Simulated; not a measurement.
# Ta2W3: what a guessed cell relaxes into

Where does this trial cell of Ta2W3 go when cell and atoms are let free?

Program: an electronic-structure code. Level of theory: DFT PBE, scalar-relativistic, plane waves, PAW. These are calculated values, not measurements.

### 1 The starting structure

Symmetry: Pm-3m, No. 221, cubic system. The conventional cell has a = 4.411 Å, b = 4.411 Å, c = 4.411 Å, α = 90.00°, β = 90.00°, γ = 90.00°. Ta (site symmetry m-3m) has 12 W at 3.12 Å as nearest neighbours. Ta (site symmetry m-3m) has 6 W at 2.21 Å as nearest neighbours. W (site symmetry 4/mmm) is surrounded by 2 Ta at 2.21 Å.

Structure file:

```
Ta W
1.0
     4.41077    0.00000    0.00000
     0.00000    4.41077    0.00000
     0.00000    0.00000    4.41077
Ta W
2 3
Direct
  0.50000 0.50000 0.50000
  0.00000 0.00000 0.00000
  0.50000 0.00000 0.00000
  0.00000 0.50000 0.00000
  0.00000 0.00000 0.50000
```

A structure generator made this guess: species swapped into a database cell of Tl2F3 (Pm-3m, No. 221), with Ta on the Tl sites and W on the F sites. The dimensions are guesses.

### 2 Probe: one point on a coarse mesh

input.yaml

```yaml
crystal:
  lattice:
    - [4.41076662, 0.0, 0.0]
    - [0.0, 4.41076662, 0.0]
    - [0.0, 0.0, 4.41076662]
  atoms:
    - { symbol: Ta, position: [0.5, 0.5, 0.5] }
    - { symbol: Ta, position: [0.0, 0.0, 0.0] }
    - { symbol: W, position: [0.5, 0.0, 0.0] }
    - { symbol: W, position: [0.0, 0.5, 0.0] }
    - { symbol: W, position: [0.0, 0.0, 0.5] }
basis:
  ecutwfc: 420
kpoints:
  mp_grid: { grid: [4, 4, 4] }
hamiltonian:
  xc: pbe
scf:
  occupations: { method: gaussian, width: 0.1 }
  lower_state_search: "off"
output:
  forces: true
  stress: true
  eigenvalues: true
```

Run with:

```sh
> dft run input.yaml --threads 1 --pin off --max-ram 2560MiB --backend cpu --events-out ev --progress --plain --runs-dir out
```

Output, shortened:

```text
Warning: RAYON_NUM_THREADS=1 ignored (pool sized by the plan → 1); use --threads N
[...]
Pseudopotentials: kind: paw
Pseudopotential: Ta, paw, valence charge 13, recommended cutoff 420 eV (normal), Ta.paw
Pseudopotential: W, paw, valence charge 14, recommended cutoff 420 eV (normal), W.paw
Functional definition: PBE
[...]
Crystal: 5 atoms, lattice volume = 85.811 Å³
Basis set: ecut = 420 eV, 1743 PW (Γ), exchange–correlation on 60×60×60 points (8 copies of the dense FFT grid, shifted against one another)
Bands: 41, of which v1, the nominal top of the filled ones, is band 34 counted from 1 (33 counted from 0)
Symmetry: 48 space group operations
Space group: Pm-3m (ITA 221), of the structure as read, at distance tolerance 4.4e-5 Å
k-points: 10 of 64
[...]
SCF iter   1: F=—  HF=-51005.682042 eV  |F-HF|=—  |Δ(HF+E_count)|=         —  Δρ=1.82e-2  dr2=4.20e-1  ethr=1.77e-3  ⟨swp⟩=4.9  Hψ=1557  notcnv=0
[...]
SCF iter   7: F=-51005.567385 eV  HF=-51005.567385 eV  |F-HF|=4.87e-10  |Δ(HF+E_count)|=   1.53e-8  Δρ=2.20e-6  dr2=2.04e-9  ethr=1.47e-10  ⟨swp⟩=6.6  Hψ=1448  notcnv=0
[...]
SCF converged after 7 iterations
Free energy (F): -51005.567385 eV
[...]
E sigma→0 (E₀):  -51005.564026 eV
Entropy (-TS):   -0.006718 eV (-1.344 meV/atom)
Fermi energy:    20.205288 eV
[...]
--- Forces (eV/Å), atoms counted from 1 ---
  atom   1  Ta     0.00000000    -0.00000000     0.00000000
  atom   2  Ta    -0.00000000     0.00000000     0.00000000
  atom   3  W      0.00000000    -0.00000000     0.00000000
  atom   4  W      0.00000000    -0.00000000    -0.00000000
  atom   5  W      0.00000000     0.00000000    -0.00000000
[...]
--- Stress (GPa, compression-positive) ---
       46.374320       0.000000      -0.000000
        0.000000      46.374320       0.000000
        0.000000       0.000000      46.374320
  P = ⅓ Tr σ = 46.3743 GPa (463.743 kbar)
--- Band table (eV; the first three rows and the last of 10) ---
[...]
```

Wall time 1.4 s (1 thread of Intel Xeon Platinum 8488C (Sapphire Rapids), shared host); peak memory 0.38 GiB.

From the probe: pressure 46.4 GPa, largest force 0.00 eV/Å, gap on this mesh none (metal). A guess like this is first relaxed loosely on the coarse mesh.

### 3 A loose first relaxation

Edit input.yaml of step 2 so:

```diff
@@ -24 +24,6 @@
   eigenvalues: true
+relax:
+  adjacent_minimum: "off"
+  f_tol: 0.04
+  max_steps: 70
+  cell: { stress_tol: 0.4 }
```

Run with:

```sh
> dft run input.yaml --threads 1 --pin off --max-ram 2560MiB --backend cpu --events-out ev --progress --plain --runs-dir out
```

Output:

```text
Warning: RAYON_NUM_THREADS=1 ignored (pool sized by the plan → 1); use --threads N
Engine: dft, x86_64-unknown-linux-gnu
[... 4 set-up lines as earlier in the session ...]
  parameter kappa = 0.804
  parameter beta = 0.06672455060314922
  exchange = pbe_x(kappa = kappa, mu = beta*pi^2/3)
  correlation = pbe_c(beta = beta)
Crystal: 5 atoms, lattice volume = 85.811 Å³
Basis set: ecut = 420 eV, 1743 PW (Γ), exchange–correlation on 60×60×60 points (8 copies of the dense FFT grid, shifted against one another)
Bands: 41, of which v1, the nominal top of the filled ones, is band 34 counted from 1 (33 counted from 0)
[... 2 set-up lines as earlier in the session ...]
k-points: 10 of 64
Non-local potential: Ta, projectors of the file, l = 0: 3, l = 1: 2, l = 2: 2, l = 3: 1
Non-local potential: W, projectors of the file, l = 0: 3, l = 1: 2, l = 2: 2, l = 3: 1
PAW form: soft (Blöchl's): semilocal exchange-correlation on the pseudo side does not see the compensation charge
PAW one-centre angular grid: Ta, 590 points (default); XC on 64 Gauss nodes
PAW one-centre angular grid: W, 590 points (default); XC on 64 Gauss nodes
Initial density: superposition of atomic densities (neutral atoms: chi_scale 0, normalization atom), corrected by the library's trained network
Initial wavefunctions: pseudopotential atomic-orbital guess
Functional: x = pbe(κ = 0.804, μ = 0.2195149727645171), c = pbe(β = 0.06672455060314922)
SCF iter   1: F=—  HF=-51005.682042 eV  |F-HF|=—  |Δ(HF+E_count)|=         —  Δρ=1.82e-2  dr2=4.20e-1  ethr=1.77e-3  ⟨swp⟩=4.9  Hψ=1557  notcnv=0
preconditioner: auto → Kerker (q_TF=auto, 2.625 Å⁻¹)  [metal: Δε(μ)=0.114 eV  Ē_g=4.799 eV  σ=0.100 eV  W_gap=0.48  n_scr=26 (ndim 8)  ℏωp=21.2 eV  f_vac=0.000  D(μ)=1.67/eV (n_scr^D=6)]
SCF iter   2: F=—  HF=-51005.596965 eV  |F-HF|=—  |Δ(HF+E_count)|=   8.51e-2  Δρ=9.36e-3  dr2=1.11e-1  ethr=6.18e-4  ⟨swp⟩=1.8  Hψ=523  notcnv=0  defer=5
preconditioner: auto → Resta (q_TF=auto, 2.625 Å⁻¹)  ε∞=20.3  [insulator: Δε(μ)=0.151 eV  Ē_g=4.834 eV  σ=0.100 eV  W_gap=0.62  n_scr=26 (ndim 8)  ℏωp=21.2 eV  f_vac=0.000  D(μ)=1.45/eV (n_scr^D=6)  ε∞_Penn≈20.3]
SCF iter   3: F=—  HF=-51005.567650 eV  |F-HF|=—  |Δ(HF+E_count)|=   2.93e-2  Δρ=1.22e-3  dr2=2.15e-3  ethr=1.64e-4  ⟨swp⟩=2.0  Hψ=534  notcnv=0  defer=5
SCF iter   4: F=—  HF=-51005.567419 eV  |F-HF|=—  |Δ(HF+E_count)|=   2.31e-4  Δρ=2.07e-4  dr2=4.29e-5  ethr=3.16e-6  ⟨swp⟩=2.0  Hψ=526  notcnv=0  defer=5
SCF iter   5: F=—  HF=-51005.567385 eV  |F-HF|=—  |Δ(HF+E_count)|=   3.30e-5  Δρ=6.12e-5  dr2=3.93e-6  ethr=6.30e-8  ⟨swp⟩=2.0  Hψ=521  notcnv=0  defer=11
SCF iter   6: F=—  HF=-51005.567385 eV  |F-HF|=—  |Δ(HF+E_count)|=   7.30e-7  Δρ=1.17e-5  dr2=1.22e-7  ethr=5.77e-9  ⟨swp⟩=2.0  Hψ=483  notcnv=0  defer=11
SCF iter   7: F=-51005.567385 eV  HF=-51005.567385 eV  |F-HF|=5.68e-10  |Δ(HF+E_count)|=   1.53e-8  Δρ=2.16e-6  dr2=1.89e-9  ethr=1.47e-10  ⟨swp⟩=9.3  Hψ=1523  notcnv=0
SCF 1 converged in 7 iterations: F = -51005.567385 eV  dr2 = 1.89e-9
relax step   1: F+E_penalty+E_count = -51005.56738473 eV  Δ(F+E_penalty+E_count) = +0.000e0 eV  max|allowed force component| = 8.372e-29 eV/Å  Δτ_max = 0.0000 Å  P = +46.374 GPa  Ω = 85.811 Å³  (7 SCF iters, dr2 threshold 1.00e-7 eV, accepted)
Crystal: 5 atoms, lattice volume = 98.982 Å³
Basis set: ecut = 420 eV, 1935 PW (Γ), exchange–correlation on 60×60×60 points (8 copies of the dense FFT grid, shifted against one another)
Initial density: handed on by an earlier stage of this run
Initial wavefunctions: those handed on with the density
iter 1 solved again at ethr=1.34e-3 eV; its pass at ethr=3.10e-3 eV (dr2=9.11e-1 eV) is discarded
SCF iter   1: F=—  HF=-51007.783393 eV  |F-HF|=—  |Δ(HF+E_count)|=         —  Δρ=1.57e-2  dr2=9.09e-1  ethr=1.34e-3  ⟨swp⟩=1.0  Hψ=2258  notcnv=0
preconditioner: auto → Resta (q_TF=auto, 2.563 Å⁻¹)  ε∞=24.3  [insulator: Δε(μ)=0.104 eV  Ē_g=4.091 eV  σ=0.100 eV  W_gap=0.50  n_scr=26 (ndim 8)  ℏωp=19.7 eV  f_vac=0.000  D(μ)=3.69/eV (n_scr^D=26)  ε∞_Penn≈24.3]
SCF iter   2: F=—  HF=-51007.660511 eV  |F-HF|=—  |Δ(HF+E_count)|=   1.23e-1  Δρ=7.71e-3  dr2=2.13e-1  ethr=1.34e-3  ⟨swp⟩=2.0  Hψ=525  notcnv=0
preconditioner: auto → Kerker (q_TF=auto, 2.563 Å⁻¹)  [metal: Δε(μ)=0.025 eV  Ē_g=4.127 eV  σ=0.100 eV  W_gap=0.14  n_scr=26 (ndim 8)  ℏωp=19.7 eV  f_vac=0.000  D(μ)=3.90/eV (n_scr^D=26)]
SCF iter   3: F=—  HF=-51007.622471 eV  |F-HF|=—  |Δ(HF+E_count)|=   3.80e-2  Δρ=1.37e-3  dr2=3.09e-3  ethr=3.13e-4  ⟨swp⟩=2.3  Hψ=557  notcnv=0
SCF iter   4: F=—  HF=-51007.621801 eV  |F-HF|=—  |Δ(HF+E_count)|=   6.69e-4  Δρ=3.44e-4  dr2=1.73e-4  ethr=4.54e-6  ⟨swp⟩=2.1  Hψ=605  notcnv=0
SCF iter   5: F=—  HF=-51007.621765 eV  |F-HF|=—  |Δ(HF+E_count)|=   3.60e-5  Δρ=8.26e-5  dr2=7.65e-6  ethr=2.54e-7  ⟨swp⟩=2.1  Hψ=505  notcnv=0
SCF iter   6: F=-51007.621764 eV  HF=-51007.621764 eV  |F-HF|=1.11e-7  |Δ(HF+E_count)|=   7.11e-7  Δρ=2.07e-5  dr2=4.12e-7  ethr=7.35e-10  ⟨swp⟩=11.6  Hψ=1822  notcnv=0
SCF 2 converged in 6 iterations: F = -51007.621764 eV  dr2 = 4.12e-7
relax step   2: F+E_penalty+E_count = -51007.62176436 eV  Δ(F+E_penalty+E_count) = -2.054e0 eV  max|allowed force component| = 1.231e-29 eV/Å  Δτ_max = 0.0000 Å  P = +8.469 GPa  Ω = 98.982 Å³  energy of the carried Pulay correction = -5.753e-3 eV  (6 SCF iters, dr2 threshold 5.00e-7 eV, accepted)
Crystal: 5 atoms, lattice volume = 102.492 Å³
Basis set: ecut = 420 eV, 2007 PW (Γ), exchange–correlation on 60×60×60 points (8 copies of the dense FFT grid, shifted against one another)
iter 1 solved again at ethr=6.85e-5 eV; its pass at ethr=3.10e-3 eV (dr2=4.66e-2 eV) is discarded
SCF iter   1: F=—  HF=-51007.742612 eV  |F-HF|=—  |Δ(HF+E_count)|=         —  Δρ=3.55e-3  dr2=4.57e-2  ethr=6.85e-5  ⟨swp⟩=1.1  Hψ=1845  notcnv=0
preconditioner: auto → Kerker (q_TF=auto, 2.548 Å⁻¹)  [metal: Δε(μ)=0.082 eV  Ē_g=3.975 eV  σ=0.100 eV  W_gap=0.42  n_scr=26 (ndim 8)  ℏωp=19.4 eV  f_vac=0.000  D(μ)=4.85/eV (n_scr^D=32)]
SCF iter   2: F=—  HF=-51007.736838 eV  |F-HF|=—  |Δ(HF+E_count)|=   5.77e-3  Δρ=1.73e-3  dr2=1.12e-2  ethr=6.72e-5  ⟨swp⟩=2.0  Hψ=473  notcnv=0
SCF iter   3: F=—  HF=-51007.734948 eV  |F-HF|=—  |Δ(HF+E_count)|=   1.89e-3  Δρ=3.05e-4  dr2=2.06e-4  ethr=1.65e-5  ⟨swp⟩=2.1  Hψ=512  notcnv=0
SCF iter   4: F=—  HF=-51007.734972 eV  |F-HF|=—  |Δ(HF+E_count)|=   2.39e-5  Δρ=8.72e-5  dr2=1.11e-5  ethr=3.03e-7  ⟨swp⟩=2.1  Hψ=543  notcnv=0
SCF iter   5: F=—  HF=-51007.734969 eV  |F-HF|=—  |Δ(HF+E_count)|=   2.42e-6  Δρ=2.17e-5  dr2=6.21e-7  ethr=1.64e-8  ⟨swp⟩=2.0  Hψ=527  notcnv=0
SCF iter   6: F=-51007.734969 eV  HF=-51007.734969 eV  |F-HF|=7.49e-10  |Δ(HF+E_count)|=   4.30e-8  Δρ=4.08e-6  dr2=1.40e-8  ethr=7.35e-10  ⟨swp⟩=5.1  Hψ=1461  notcnv=0
SCF 3 converged in 6 iterations: F = -51007.734969 eV  dr2 = 1.40e-8
relax step   3: F+E_penalty+E_count = -51007.73496918 eV  Δ(F+E_penalty+E_count) = -1.132e-1 eV  max|allowed force component| = 5.469e-30 eV/Å  Δτ_max = 0.0000 Å  P = +2.198 GPa  Ω = 102.492 Å³  energy of the carried Pulay correction = -7.152e-3 eV  (6 SCF iters, dr2 threshold 5.00e-7 eV, accepted)
Crystal: 5 atoms, lattice volume = 103.938 Å³
iter 1 solved again at ethr=1.04e-5 eV; its pass at ethr=3.10e-3 eV (dr2=7.06e-3 eV) is discarded
SCF iter   1: F=—  HF=-51007.745078 eV  |F-HF|=—  |Δ(HF+E_count)|=         —  Δρ=1.40e-3  dr2=7.09e-3  ethr=1.04e-5  ⟨swp⟩=1.3  Hψ=1791  notcnv=0
preconditioner: auto → Kerker (q_TF=auto, 2.542 Å⁻¹)  [metal: Δε(μ)=0.058 eV  Ē_g=3.919 eV  σ=0.100 eV  W_gap=0.30  n_scr=26 (ndim 8)  ℏωp=19.3 eV  f_vac=0.000  D(μ)=5.59/eV (n_scr^D=56)]
SCF iter   2: F=—  HF=-51007.744191 eV  |F-HF|=—  |Δ(HF+E_count)|=   8.88e-4  Δρ=6.70e-4  dr2=1.66e-3  ethr=1.04e-5  ⟨swp⟩=2.0  Hψ=470  notcnv=0
SCF iter   3: F=—  HF=-51007.743918 eV  |F-HF|=—  |Δ(HF+E_count)|=   2.72e-4  Δρ=1.20e-4  dr2=3.08e-5  ethr=2.45e-6  ⟨swp⟩=2.1  Hψ=510  notcnv=0
SCF iter   4: F=—  HF=-51007.744001 eV  |F-HF|=—  |Δ(HF+E_count)|=   8.25e-5  Δρ=3.34e-5  dr2=1.67e-6  ethr=4.53e-8  ⟨swp⟩=2.2  Hψ=545  notcnv=0
iter 5 did not close the SCF: its close was put off for the readings that it lacked (scf_convergence_deferred on its scf_iter line)
SCF iter   5: F=-51007.744000 eV  HF=-51007.744000 eV  |F-HF|=2.98e-8  |Δ(HF+E_count)|=   3.58e-7  Δρ=8.59e-6  dr2=1.02e-7  ethr=2.45e-9  ⟨swp⟩=2.0  Hψ=520  notcnv=0
SCF iter   6: F=-51007.744000 eV  HF=-51007.744000 eV  |F-HF|=5.24e-10  |Δ(HF+E_count)|=   7.09e-9  Δρ=1.66e-6  dr2=2.04e-9  ethr=1.50e-10  ⟨swp⟩=2.9  Hψ=1291  notcnv=0
SCF 4 converged in 6 iterations: F = -51007.744000 eV  dr2 = 2.04e-9
relax step   4: F+E_penalty+E_count = -51007.74400045 eV  Δ(F+E_penalty+E_count) = -9.031e-3 eV  max|allowed force component| = 1.706e-29 eV/Å  Δτ_max = 0.0000 Å  P = -0.041 GPa  Ω = 103.938 Å³  energy of the carried Pulay correction = -7.713e-3 eV  (6 SCF iters, dr2 threshold 5.00e-7 eV, accepted)
Basis set: ecut = 420 eV, 2007 PW (Γ), exchange–correlation on 64×64×64 points (8 copies of the dense FFT grid, shifted against one another)
Initial wavefunctions: pseudopotential atomic-orbital guess (no wavefunctions were taken with the density)
iter 1 solved again at ethr=9.26e-8 eV; its pass at ethr=3.10e-3 eV (dr2=6.30e-5 eV) is discarded
SCF iter   1: F=—  HF=-51007.752368 eV  |F-HF|=—  |Δ(HF+E_count)|=         —  Δρ=5.91e-4  dr2=2.24e-5  ethr=9.26e-8  ⟨swp⟩=3.1  Hψ=2532  notcnv=0
preconditioner: auto → Kerker (q_TF=auto, 2.542 Å⁻¹)  [metal: Δε(μ)=0.053 eV  Ē_g=3.925 eV  σ=0.100 eV  W_gap=0.28  n_scr=26 (ndim 8)  ℏωp=19.3 eV  f_vac=0.000  D(μ)=5.64/eV (n_scr^D=56)]
SCF iter   2: F=—  HF=-51007.752762 eV  |F-HF|=—  |Δ(HF+E_count)|=   3.94e-4  Δρ=3.05e-4  dr2=6.11e-6  ethr=3.29e-8  ⟨swp⟩=1.0  Hψ=410  notcnv=0
SCF iter   3: F=—  HF=-51007.752904 eV  |F-HF|=—  |Δ(HF+E_count)|=   1.42e-4  Δρ=7.02e-6  dr2=2.04e-8  ethr=8.99e-9  ⟨swp⟩=2.0  Hψ=579  notcnv=0
iter 4 did not close the SCF: its close was put off for the readings that it lacked (scf_convergence_deferred on its scf_iter line)
SCF iter   4: F=-51007.752904 eV  HF=-51007.752904 eV  |F-HF|=9.60e-10  |Δ(HF+E_count)|=   1.27e-8  Δρ=2.07e-6  dr2=2.20e-9  ethr=3.01e-11  ⟨swp⟩=2.1  Hψ=552  notcnv=0
iter 5 did not close the SCF: its close was put off for the readings that it lacked (scf_convergence_deferred on its scf_iter line)
SCF iter   5: F=-51007.752904 eV  HF=-51007.752904 eV  |F-HF|=1.09e-10  |Δ(HF+E_count)|=   1.32e-9  Δρ=3.41e-7  dr2=1.70e-10  ethr=3.23e-12  ⟨swp⟩=2.0  Hψ=531  notcnv=0
SCF iter   6: F=-51007.752904 eV  HF=-51007.752904 eV  |F-HF|=7.28e-12  |Δ(HF+E_count)|=  2.18e-11  Δρ=8.30e-8  dr2=6.15e-12  ethr=1.00e-12  ⟨swp⟩=2.3  Hψ=1032  notcnv=0
SCF 5 converged in 6 iterations: F = -51007.752904 eV  dr2 = 6.15e-12
relax step   5: F+E_penalty+E_count = -51007.75290440 eV  Δ(F+E_penalty+E_count) = -8.904e-3 eV  max|allowed force component| = 4.596e-29 eV/Å  Δτ_max = 0.0000 Å  P = -0.018 GPa  Ω = 103.938 Å³  stress off target by 1.80e-2 GPa  SCF on the basis re-selected at this cell (its energy is not comparable with the rows above)  (6 SCF iters)
basis re-selected at this cell: Δ(F+E_penalty+E_count) = -8.904e-3 eV, ΔP = +0.023 GPa vs the last step (what re-selecting the basis moved, of the pressure what is left beyond the Pulay correction that the steps carried, after the strain that the cell walked since its last selection, with what the two solves' SCF thresholds leave and, on support functions, any second-order correction that the steps lacked; it is no measure of the basis error at this ecutwfc). The dense FFT grid was sized anew with the basis: this SCF ran on 32×32×32 points, the steps before it on 30×30×30, so part of this shift can come from that change (see relax.cell in the input reference). This SCF's stress stands 1.80e-2 GPa from its target on what of the cell is left free (relax.cell.stress_tol is 4.00e-1 GPa) and its largest allowed force component is 4.60e-29 eV/Å (relax.f_tol is 4.00e-2 eV/Å): within both
SCF converged after 6 iterations
Free energy (F): -51007.752904 eV
Harris-Foulkes:  -51007.752904 eV  (|F-HF|=7.28e-12)
Internal energy: -51007.724673 eV  (E = F + TS)
E sigma→0 (E₀):  -51007.738789 eV
Entropy (-TS):   -0.028232 eV (-5.646 meV/atom)
Fermi energy:    16.132816 eV
--- Per-component energies (eV) ---
  E_band       = -795.533222
  E_kinetic    = 2075.153327
  E_local      = -4385.702427  (includes V_loc(G=0)·N_el)
  E_nonlocal   = 43.154126
  E_hartree    = 1595.019631
  E_xc         = -1229.064935
  E_vxc        = -1113.105249  (∫ρ·V_xc dr)
  E_paw        = -42484.426984  (= ΣΔE_a)
  E_vpaw       = -605.072469  (= ΣTr[D̂ρ^β])
  E_aug_tail   = 0.000115  (compensation charges beyond the density's cutoff)
  E_ewald      = -6621.857525
  E_smearing   = -0.028232  (= −TS)
  E_closure    = 0.000000  (closes the sum)
  Σ components = -51007.752904   (vs F -51007.752904, Δ=0.00e0)
--- Forces (eV/Å), atoms counted from 1 ---
  atom   1  Ta     0.00000000     0.00000000     0.00000000
  atom   2  Ta     0.00000000    -0.00000000    -0.00000000
  atom   3  W      0.00000000    -0.00000000     0.00000000
  atom   4  W      0.00000000     0.00000000    -0.00000000
  atom   5  W      0.00000000    -0.00000000     0.00000000
  max |Σ_I F_I| component: 1.12e-28 eV/Å
--- Stress (GPa, compression-positive) ---
       -0.018047      -0.000000      -0.000000
       -0.000000      -0.018047       0.000000
       -0.000000       0.000000      -0.018047
  P = ⅓ Tr σ = -0.0180 GPa (-0.180 kbar)
--- Band table (eV; the first three rows and the last of 10) ---
  k-point 0: bands = ["-57.8420", "-57.8157", "-57.8157", "-52.7210", "-50.9082", "-22.9267", "-22.9267", "-22.9267", "-21.9568", "-21.9568", "-21.9568", "-21.9473", "-21.9473", "-21.9473", "-19.0509", "-19.0509", "-19.0509", "-17.1898", "-17.1898", "-17.1898", "8.5269", "10.9920", "10.9920", "10.9920", "11.4709", "11.4709", "12.3038", "13.0331", "13.0331", "15.2075", "15.2075", "15.2075", "17.3456", "17.3456", "17.3456", "18.3518", "18.3518", "18.4675", "18.4675", "18.4675", "18.7594"]
  k-point 1: bands = ["-57.8381", "-57.8173", "-57.8157", "-52.7210", "-50.9132", "-22.9198", "-22.9198", "-22.7010", "-21.9683", "-21.9594", "-21.9594", "-21.9501", "-21.9501", "-21.9480", "-19.0538", "-19.0517", "-19.0517", "-17.5545", "-17.1967", "-17.1967", "9.1033", "11.1003", "11.4836", "11.4836", "11.5580", "11.7371", "13.0709", "13.2610", "13.4095", "14.9110", "15.4574", "15.4574", "15.9101", "15.9101", "16.1829", "17.7875", "17.8925", "18.0780", "18.0780", "18.3746", "18.4690"]
  k-point 2: bands = ["-57.8333", "-57.8199", "-57.8157", "-52.7210", "-50.9182", "-22.9128", "-22.9128", "-22.4293", "-21.9965", "-21.9640", "-21.9640", "-21.9511", "-21.9511", "-21.9488", "-19.0566", "-19.0526", "-19.0526", "-17.9440", "-17.2036", "-17.2036", "9.9897", "11.2110", "11.2215", "11.6325", "12.2465", "12.2465", "13.2380", "14.0388", "14.5349", "14.5349", "14.6154", "15.0393", "16.3137", "16.3137", "16.3404", "16.6637", "16.9389", "16.9389", "17.0962", "18.3848", "18.4706"]
  k-point 9: bands = ["-57.8199", "-57.8199", "-57.8199", "-52.7209", "-50.9385", "-22.4823", "-22.4022", "-22.4022", "-22.0390", "-22.0390", "-22.0390", "-21.8915", "-21.8915", "-21.8915", "-19.0514", "-19.0514", "-19.0514", "-17.9846", "-17.9846", "-17.9846", "12.1810", "12.1810", "12.1810", "12.2859", "14.1776", "14.1776", "14.1776", "15.1872", "15.1872", "15.1872", "15.4711", "15.9811", "15.9811", "16.0024", "16.0024", "16.0024", "17.4950", "17.4950", "18.3559", "18.3559", "18.3559"]
--- Relaxed structure (4 steps of the walk, 4 accepted, 1 SCFs on fresh bases) ---
  F+E_penalty+E_count = -51007.75290440 eV   max|allowed force component| = 4.596e-29 eV/Å   (the final SCF, on the basis selected at the relaxed cell)
  cell:  # Å, volume = 103.9384 Å³
    - [4.701740597472174, -1.813584030964647e-33, 2.5679065925163143e-34]
    - [-7.86421393958121e-34, 4.701740597472174, 0.0]
    - [5.135813185032628e-34, 0.0, 4.701740597472174]
  atoms:
    - { symbol: Ta, position: [0.49999999999999994, 0.49999999999999994, 0.49999999999999994] }
    - { symbol: Ta, position: [7.888681793052749e-34, -1.775681141609532e-34, 9.315048611722397e-35] }
    - { symbol: W, position: [0.49999999999999994, 3.75512897160051e-34, -2.328762152929855e-35] }
    - { symbol: W, position: [-5.938343489973019e-34, 0.49999999999999994, -8.732858073492747e-36] }
    - { symbol: W, position: [-5.938343489973218e-34, 1.1643810764644635e-35, 0.49999999999999994] }
```

It took 8.5 s on 1 thread of Intel Xeon Platinum 8488C (Sapphire Rapids), shared host; peak memory 0.41 GiB.

Step by step:

| step | energy from step 1 (eV/cell) | largest force component (eV/Å) | pressure (GPa) | volume (Å³) |
| --- | --- | --- | --- | --- |
| 1 | 0.0000 | 0.0000 | 46.37 | 85.81 |
| 2 | -2.0544 | 0.0000 | 8.47 | 98.98 |
| 3 | -2.1676 | 0.0000 | 2.20 | 102.49 |
| 4 | -2.1766 | 0.0000 | -0.04 | 103.94 |
| 5 | -2.1855 | 0.0000 | -0.02 | 103.94 |

Step 1 is the start. Step 5 repeats the geometry before it on a plane-wave basis chosen anew for that cell, so its energy need not be comparable with the rows above.

|  | before | after | change |
| --- | --- | --- | --- |
| a (Å) | 4.411 | 4.702 | +6.6 % |
| b (Å) | 4.411 | 4.702 | +6.6 % |
| c (Å) | 4.411 | 4.702 | +6.6 % |
| volume (Å³/atom) | 17.16 | 20.79 | +21.1 % |
| shortest distance (Å) | 2.205 | 2.351 | +6.6 % |
| space group (0.01 Å) | Pm-3m | Pm-3m | same |

The run keeps the 48 symmetry operations of the start, so it could not have lowered the symmetry.

(Part 1 of 2 ends here.)
